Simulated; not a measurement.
# W2Cl: one candidate of a structure search

Aim: relax a trial structure of W2Cl and see where it ends.

Computed with an electronic-structure code (DFT PBE, scalar-relativistic, plane waves, PAW, unless a step's input says otherwise).

1 further run of the same task is left out (set aside as unsound or not needed).

## 1. Starting point

The structure is hexagonal, space group P6/mmm (No. 191). Conventional cell: a = 3.668 Å, b = 3.668 Å, c = 5.649 Å, α = 90.00°, β = 90.00°, γ = 120.00°. W (site symmetry -6m2) has 3 W at 2.12 Å as nearest neighbours. Around Cl (site symmetry 6/mmm) lie 12 W at 3.53 Å.

As a file:

```xyz
3
Lattice="3.6681 0.0000 0.0000 -1.8340 3.1766 0.0000 0.0000 0.0000 5.6491" Properties=species:S:1:pos:R:3 pbc="T T T"
W     0.0000    2.1178    0.0000
W     1.8340    1.0589    0.0000
Cl    0.0000    0.0000    2.8246
```

A structure generator made this guess: random cell by space group and Wyckoff sites (P6/mmm, No. 191). The dimensions are guesses.

## 2. Probe: one point on a coarse mesh

File input.yaml:

```yaml
crystal:
  lattice:
    - [3.66807263, 0.0, 0.0]
    - [-1.83403631, 3.17664408, 0.0]
    - [0.0, 0.0, 5.6491449]
  atoms:
    - { symbol: W, position: [0.33333333, 0.66666667, 0.0] }
    - { symbol: W, position: [0.66666667, 0.33333333, 0.0] }
    - { symbol: Cl, position: [0.0, 0.0, 0.5] }
basis:
  ecutwfc: 420
kpoints:
  mp_grid: { grid: [6, 6, 4] }
hamiltonian:
  xc: pbe
scf:
  occupations: { method: gaussian, width: 0.1 }
  lower_state_search: "off"
output:
  forces: true
  stress: true
  eigenvalues: true
```

Run with:

```bash
dft run input.yaml --threads 1 --pin off --max-ram 2560MiB --backend cpu --events-out ev --progress --plain --runs-dir out
```

The log of the run, cut to the lines that bear on the results:

```text
Warning: RAYON_NUM_THREADS=1 ignored (pool sized by the plan → 1); use --threads N
[...]
Pseudopotentials: kind: paw
Pseudopotential: W, paw, valence charge 14, recommended cutoff 420 eV (normal), W.paw
Pseudopotential: Cl, paw, valence charge 7, recommended cutoff 420 eV (normal), Cl.paw
Functional definition: PBE
[...]
Crystal: 3 atoms, lattice volume = 65.825 Å³
Basis set: ecut = 420 eV, 1267 PW (Γ), exchange–correlation on 50×50×80 points (8 copies of the dense FFT grid, shifted against one another)
Bands: 22, of which v1, the nominal top of the filled ones, is band 18 counted from 1 (17 counted from 0)
Symmetry: 24 space group operations
Space group: P6/mmm (ITA 191), of the structure as read, at distance tolerance 4.0e-5 Å
[...]
SCF iter   7: F=-21839.647535 eV  HF=-21839.647535 eV  |F-HF|=6.78e-9  |Δ(HF+E_count)|=   3.84e-7  Δρ=5.64e-6  dr2=3.53e-8  ethr=2.86e-10  ⟨swp⟩=6.3  Hψ=1919  notcnv=0
[...]
SCF converged after 7 iterations
Free energy (F): -21839.647535 eV
[...]
E sigma→0 (E₀):  -21839.642860 eV
Entropy (-TS):   -0.009351 eV (-3.117 meV/atom)
Fermi energy:    10.831901 eV
[...]
--- Forces (eV/Å), atoms counted from 1 ---
  atom   1  W     -0.00000000     0.00000000     0.00000000
  atom   2  W      0.00000000    -0.00000000     0.00000000
  atom   3  Cl     0.00000000    -0.00000000     0.00000000
[...]
--- Stress (GPa, compression-positive) ---
       66.401172       0.000000       0.000000
        0.000000      66.401172       0.000000
        0.000000       0.000000      -9.828908
  P = ⅓ Tr σ = 40.9911 GPa (409.911 kbar)
--- Band table (eV; the first three rows and the last of 21) ---
[... band rows left out ...]
[...]
```

Wall time 1.4 s (1 thread of Intel Xeon Platinum 8375C at 2.90GHz (Ice Lake), shared host); peak memory 0.38 GiB.

Read-out: pressure 41.0 GPa, largest force 0.00 eV/Å, gap on this mesh none (metal). A cheap, loose relaxation comes first.

(Part 1 of 3 ends here.)
